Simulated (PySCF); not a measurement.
# C₃H₇BF₂O₂: runs on many settings

Aim: see how C₃H₇BF₂O₂ (`COBOCC(F)F`) answers to the choice of functional, basis, grid and SCF options.

The runs use PySCF 2.14.0, with density-fitted response routines of our own; the level of theory stands in each step. All values are computed, except where a source is named. Atoms are numbered from 0 throughout.

**1. The starting structure**

15 atoms, charge 0, multiplicity 1; geometry from: GFN2-xTB.

Bonds of the start (Å): C0–O1 1.40, O1–B2 1.34, B2–O3 1.35, O3–C4 1.40, C4–C5 1.53, C5–F6 1.35, C5–F7 1.36, C0–H8 1.09, C0–H9 1.09, C0–H10 1.09, B2–H11 1.18, C4–H12 1.10, C4–H13 1.09, C5–H14 1.10.

**2. Shielding tensors: LDA/def2-SVP**

What the job is given:

```
{"job": {"kind": "nmr", "xc": "LDA", "basis": "def2-SVP", "pop": false, "scf": {"aux": "def2-qzvpp-jkfit"}}, "charge": 0, "multiplicity": 1}
C     -2.655741    -0.062141     0.316214
O     -1.257197    -0.190598     0.303061
B     -0.576239    -0.989275    -0.535426
O      0.776036    -1.041095    -0.476939
C      1.516932    -0.229648     0.398388
C      2.152451     0.922374    -0.381086
F      1.248078     1.890444    -0.653820
F      3.125065     1.511907     0.357245
H     -3.014551    -0.268218     1.327335
H     -3.130265    -0.751227    -0.386633
H     -2.915277     0.964542     0.047614
H     -1.075656    -1.691179    -1.335836
H      2.323289    -0.832021     0.830479
H      0.885430     0.182351     1.191619
H      2.593233     0.591775    -1.333506
```

With the program's defaults for keys left out, this is: GIAO LDA/def2-SVP NMR shielding, non-relativistic, gas phase.

Run with:

```sh
$ OMP_NUM_THREADS=1 python probes_run.py task.json out
```

The driver reads the jobs from task.json and runs them one after another.

Log:

```text
final grid: 128064 points
cycle   1  E = -489.3373394511  dE =  9.214e-01  |g| = 9.991e-01  |ddm| = 4.022e+00
cycle   2  E = -488.8140746661  dE =  5.233e-01  |g| = 1.971e+00  |ddm| = 2.733e+00
cycle   3  E = -489.5160296209  dE = -7.020e-01  |g| = 1.470e-01  |ddm| = 1.927e+00
cycle   4  E = -489.5196614346  dE = -3.632e-03  |g| = 8.398e-02  |ddm| = 1.893e-01
cycle   5  E = -489.5207883549  dE = -1.127e-03  |g| = 3.245e-02  |ddm| = 7.794e-02
cycle   6  E = -489.5209712075  dE = -1.829e-04  |g| = 1.031e-02  |ddm| = 3.108e-02
cycle   7  E = -489.5209904142  dE = -1.921e-05  |g| = 3.046e-03  |ddm| = 9.581e-03
cycle   8  E = -489.5209922538  dE = -1.840e-06  |g| = 5.923e-04  |ddm| = 3.166e-03
cycle   9  E = -489.5209923185  dE = -6.463e-08  |g| = 1.965e-04  |ddm| = 6.516e-04
cycle  10  E = -489.5209923269  dE = -8.420e-09  |g| = 3.330e-05  |ddm| = 1.895e-04
cycle  11  E = -489.5209923269  dE = -6.639e-11  |g| = 3.074e-05  |ddm| = 5.372e-05
converged SCF energy = -489.5209923269

GIAO shielding tensors (ppm)
atom      isotropic    diamagn.    paramagn.     s11        s22        s33       span
  0 C      138.006     242.509    -104.503    109.481    111.559    192.978     83.497
  1 O      213.600     391.041    -177.441     20.462    265.705    354.631    334.169
  2 B       82.492     210.084    -127.592     69.655     85.498     92.323     22.668
  3 O      219.041     386.717    -167.676     98.347    215.971    342.804    244.457
  4 C      127.698     251.721    -124.023     99.856    124.979    158.260     58.404
  5 C       69.337     243.933    -174.597     51.663     73.034     83.312     31.649
  6 F      315.962     476.132    -160.170    244.258    320.771    382.858    138.600
  7 F      321.799     462.949    -141.150    227.215    322.479    415.702    188.487
  8 H       27.377      27.700      -0.324     23.462     25.470     33.198      9.735
  9 H       27.204      27.937      -0.732     24.124     25.500     31.989      7.865
 10 H       27.323      28.653      -1.331     23.313     25.646     33.009      9.695
 11 H       26.948      33.184      -6.236     24.493     26.687     29.663      5.170
 12 H       27.401      28.774      -1.373     22.813     27.817     31.573      8.760
 13 H       26.286      33.498      -7.212     22.781     26.622     29.454      6.674
 14 H       25.160      27.876      -2.716     22.942     24.489     28.049      5.106
```

Wall time 16 s (1 thread of Intel Xeon Platinum 8488C, shared host); peak memory 0.64 GiB.

The references, computed at this level on geometries of the same kind, shield at (ppm): ¹H TMS 31.31, ¹³C TMS 193.3, ¹⁹F CFCl3 177.6, ¹⁷O H2O 351.0. Their shielding less the atom's gives the shift. The references are single molecules in the gas phase, so shifts against H2O, NH3, PH3, H3PO4 or CFCl3 are not on the usual liquid scales and can be off by tens of ppm. Atoms listed in one row are averaged.

| atoms | environment | σ (ppm) | δ (ppm) |
| --- | --- | --- | --- |
| C5 | sp3 CH bonded to 2 F | 69.3 | 124.0 |
| C4 | sp3 CH2 bonded to O | 127.7 | 65.6 |
| C0 | methyl carbon bonded to O | 138.0 | 55.3 |
| H14 | hydrogen on an sp3 CH bonded to 2 F | 25.16 | 6.15 |
| H12, H13 | hydrogen on an sp3 CH2 bonded to O | 26.84 | 4.46 |
| H11 | hydrogen on a boron bonded to 2 O | 26.95 | 4.36 |
| H8, H9, H10 | hydrogen on a methyl carbon bonded to O | 27.30 | 4.01 |
| O1 | oxygen bonded to C, B | 213.6 | 137.4 |
| O3 | oxygen bonded to C, B | 219.0 | 131.9 |
| B2 | boron bonded to 2 O, H | 82.5 | – |
| F6, F7 | fluorine of a CF2 group | 318.9 | -141.3 |

Orbitals, density, ELF and potential are computed afterwards from the orbital file.

Frontier orbitals at LDA/def2-SVP, with the share of their density that lies nearest to each atom:

```
orbital  energy (eV)                                    lies on
   HOMO        -6.92                     O1, O3 about 29 % each
   LUMO        -0.17  B2 47 %; H11 16 %; O1, O3 about 14 % each
```

ELF in a plane through or near 5 of the atoms.

Ten even steps from ' ' (0.00) to '@' (0.97):
```
                                                        
                                                        
                                                        
                                                        
            ..                      ..----..            
        ..==++==    ....            --%%##==            
      ..==##%%##..  ::::      ..    ==@@%%++..          
      ::**%%==%%--....      ::**++..==%%%%++..          
      ::##@@##%%==++++..    ==%%%%##++::  ==::          
      ..==**++====%%@@++::  --%%==++%%..--##++..        
          ....::++@@%%++--..::######++++@@@@%%==        
                ::++==##%%##--::##**..--@@@@@@++        
                  ..::##--++++  ::==..  ::##**::        
                    --%%%%%%====%%%%++                  
                    --%%%%**::==@@@@%%..                
                    ..++**--  ::%%@@##..                
                        ..      --==::                  
                                                        
                                                        
                                                        
```
The map spans 11.9 Å across and 8.9 Å up, centred on the molecule. Atoms in the plane (x, y in Å): C0 (2.6, 0.5), O1 (1.3, 0.1), B2 (0.7, -1.0), O3 (-0.6, -1.2), F7 (-3.3, 1.0).

On the surface of density 0.002 e/bohr³ the electrostatic potential runs from -1.01 V near O3 to 0.91 V near H8.

**3. Excited states and response: KT2/pcseg-1 in benzene**

The job, as its differences from that of step 2:

```diff
@@ -1,2 +1,2 @@
-{"job": {"kind": "nmr", "xc": "LDA", "basis": "def2-SVP", "pop": false, "scf": {"aux": "def2-qzvpp-jkfit"}}, "charge": 0, "multiplicity": 1}
+{"job": {"kind": "uv", "xc": "KT2", "basis": "pcseg-1", "solvent": "benzene", "nstates": 1, "ntriplets": 0, "tda": false}, "charge": 0, "multiplicity": 1}
 C     -2.655741    -0.062141     0.316214
```

With the program's defaults for keys left out, this is: TDDFT KT2/pcseg-1, vertical, IEF-PCM benzene (non-equilibrium linear response), core orbitals frozen in the response.

Log:

```text
coarse grid: 13032 points
cycle   1  E = -500.3743328873  dE =  1.026e+00  |g| = 1.060e+00  |ddm| = 3.661e+00
cycle   2  E = -499.8507252130  dE =  5.236e-01  |g| = 1.994e+00  |ddm| = 2.495e+00
cycle   3  E = -500.5738268105  dE = -7.231e-01  |g| = 1.144e-01  |ddm| = 1.780e+00
cycle   4  E = -500.5757860964  dE = -1.959e-03  |g| = 7.645e-02  |ddm| = 1.534e-01
cycle   5  E = -500.5767858474  dE = -9.998e-04  |g| = 2.502e-02  |ddm| = 6.875e-02
cycle   6  E = -500.5768986991  dE = -1.129e-04  |g| = 7.753e-03  |ddm| = 2.383e-02
cycle   7  E = -500.5769096771  dE = -1.098e-05  |g| = 2.127e-03  |ddm| = 6.796e-03
cycle   8  E = -500.5769105787  dE = -9.016e-07  |g| = 4.294e-04  |ddm| = 2.097e-03
final grid: 128064 points
cycle   9  E = -500.7396052315  dE = -1.095e-04  |g| = 3.247e-02  |ddm| = 5.782e-02
cycle  10  E = -500.7392062580  dE =  3.990e-04  |g| = 5.827e-02  |ddm| = 6.353e-02
cycle  11  E = -500.7397845531  dE = -5.783e-04  |g| = 1.938e-03  |ddm| = 4.091e-02
cycle  12  E = -500.7397854721  dE = -9.190e-07  |g| = 4.903e-04  |ddm| = 1.880e-03
cycle  13  E = -500.7397855116  dE = -3.949e-08  |g| = 1.789e-04  |ddm| = 4.538e-04
cycle  14  E = -500.7397855178  dE = -6.182e-09  |g| = 5.231e-05  |ddm| = 1.832e-04
cycle  15  E = -500.7397855182  dE = -4.753e-10  |g| = 1.969e-05  |ddm| = 5.027e-05
converged SCF energy = -500.7397855182

Static polarisability (au): isotropic 60.314, principal 49.481 57.308 74.152

Singlet excitations
state   eV       nm        f      main configurations
  1   7.4629    166.1   0.13269   H->L 0.75, H-1->L 0.17
```

It took 12 s on 1 thread of Intel Xeon Platinum 8488C, shared host; peak memory 0.6 GiB.

Frontier orbitals and where they lie:

```csv
orbital,eV,atoms
HOMO−3,-8.28,"O3 49 %, O1 12 %, C4 11 %"
HOMO−2,-7.96,"O1 19 %, F7 13 %, F6 12 %"
HOMO−1,-7.59,"O1 43 %, H11 12 %, B2 11 %"
HOMO,-7.03,"O1 32 %, O3 30 %, C5 6 %"
LUMO,-0.06,"B2 70 %, O1 12 %, O3 10 %"
LUMO+1,0.99,"H9 13 %, C4 12 %, C5 12 %"
LUMO+2,1.10,"C4 13 %, C5 12 %, C0 11 %"
```

With each of the 1 states as a Gaussian band of 0.4 eV half-width at 1/e, the curve within the window shown has maxima at 166 nm (ε 5,400) L/(mol cm). Beyond the last state computed it falls off for lack of states. The curve at chosen wavelengths:

nm, ε (L/mol/cm) and a bar:
```
      160       3061 ###############
      161       3616 ###################
      162       4142 ######################
      163       4607 #########################
      164       4979 ############################
      165       5235 #############################
      166       5361 ##############################
      167       5350 ##############################
      168       5209 #############################
      169       4953 ###########################
      170       4602 #########################
      171       4182 ######################
      172       3720 ###################
      173       3242 ################
      174       2769 #############
      175       2321 ##########
      176       1909 ########
      177       1543 #####
      178       1226 ###
      179        958 #
      180        736
```

Further results of this job:

| property | computed |
| --- | --- |
| dipole moment (D) | 2.09 |
| polarisability (Å³) | 8.94 |
| HOMO–LUMO gap (eV) | 6.97 |
| −ε(HOMO) (eV) | 7.03 |

**4. Shielding tensors: B97-D/ANO-RCC-VDZP**

The job, as its differences from that of step 3:

```diff
@@ -1,2 +1,2 @@
-{"job": {"kind": "uv", "xc": "KT2", "basis": "pcseg-1", "solvent": "benzene", "nstates": 1, "ntriplets": 0, "tda": false}, "charge": 0, "multiplicity": 1}
+{"job": {"kind": "nmr", "xc": "B97-D", "basis": "ANO-RCC-VDZP", "pop": false, "grid": 4}, "charge": 0, "multiplicity": 1}
 C     -2.655741    -0.062141     0.316214
```

Level: GIAO B97-D/ANO-RCC-VDZP NMR shielding, non-relativistic, gas phase.

Log:

```text
coarse grid: 13032 points
cycle   1  E = -493.2127107959  dE =  1.015e+00  |g| = 1.118e+00  |ddm| = 5.203e+00
cycle   2  E = -492.5123392968  dE =  7.004e-01  |g| = 2.234e+00  |ddm| = 2.727e+00
cycle   3  E = -493.4435055846  dE = -9.312e-01  |g| = 1.271e-01  |ddm| = 1.975e+00
cycle   4  E = -493.4458044071  dE = -2.299e-03  |g| = 8.893e-02  |ddm| = 1.865e-01
cycle   5  E = -493.4471894905  dE = -1.385e-03  |g| = 2.997e-02  |ddm| = 8.393e-02
cycle   6  E = -493.4473465258  dE = -1.570e-04  |g| = 9.321e-03  |ddm| = 2.916e-02
cycle   7  E = -493.4473636033  dE = -1.708e-05  |g| = 2.448e-03  |ddm| = 9.015e-03
cycle   8  E = -493.4473647686  dE = -1.165e-06  |g| = 7.190e-04  |ddm| = 2.747e-03
final grid: 338080 points
cycle   9  E = -493.4494678247  dE = -3.010e-05  |g| = 2.209e-02  |ddm| = 5.922e-02
cycle  10  E = -493.4492566855  dE =  2.111e-04  |g| = 4.116e-02  |ddm| = 4.114e-02
cycle  11  E = -493.4495517451  dE = -2.951e-04  |g| = 1.262e-03  |ddm| = 2.727e-02
cycle  12  E = -493.4495521265  dE = -3.814e-07  |g| = 2.852e-04  |ddm| = 1.458e-03
cycle  13  E = -493.4495521402  dE = -1.372e-08  |g| = 1.410e-04  |ddm| = 3.347e-04
cycle  14  E = -493.4495521438  dE = -3.605e-09  |g| = 3.880e-05  |ddm| = 1.368e-04
cycle  15  E = -493.4495521441  dE = -2.829e-10  |g| = 1.342e-05  |ddm| = 4.037e-05
converged SCF energy = -493.4495521441

GIAO shielding tensors (ppm)
atom      isotropic    diamagn.    paramagn.     s11        s22        s33       span
  0 C      129.667     235.988    -106.321    103.064    103.743    182.194     79.130
  1 O      209.575     389.121    -179.547     40.449    255.647    332.628    292.179
  2 B       81.605     204.892    -123.288     70.144     86.336     88.334     18.190
  3 O      217.962     385.439    -167.477    107.731    222.092    324.064    216.333
  4 C      119.199     244.158    -124.959     92.047    116.547    149.003     56.956
  5 C       60.895     238.235    -177.340     43.594     65.348     73.744     30.150
  6 F      317.525     474.796    -157.270    231.085    341.941    379.550    148.465
  7 F      315.685     464.920    -149.235    213.597    333.138    400.319    186.722
  8 H       27.905      28.462      -0.557     24.172     25.988     33.555      9.384
  9 H       27.791      28.572      -0.781     24.747     26.036     32.590      7.843
 10 H       27.846      29.443      -1.597     24.027     26.109     33.401      9.374
 11 H       27.540      33.805      -6.265     25.120     27.404     30.096      4.976
 12 H       28.016      29.494      -1.478     23.641     28.468     31.940      8.300
 13 H       26.887      33.410      -6.523     23.456     27.186     30.019      6.562
 14 H       25.740      28.596      -2.856     23.631     25.098     28.492      4.861
```

It took 1.7 min on 1 thread of Intel Xeon Platinum 8488C, shared host; peak memory 0.68 GiB.

This run: δ C5 124.5, C4 66.2, C0 55.7, O1 120.0, H14 6.17, H12 4.46 ppm (means over like atoms).

[end of part 1 of 2]
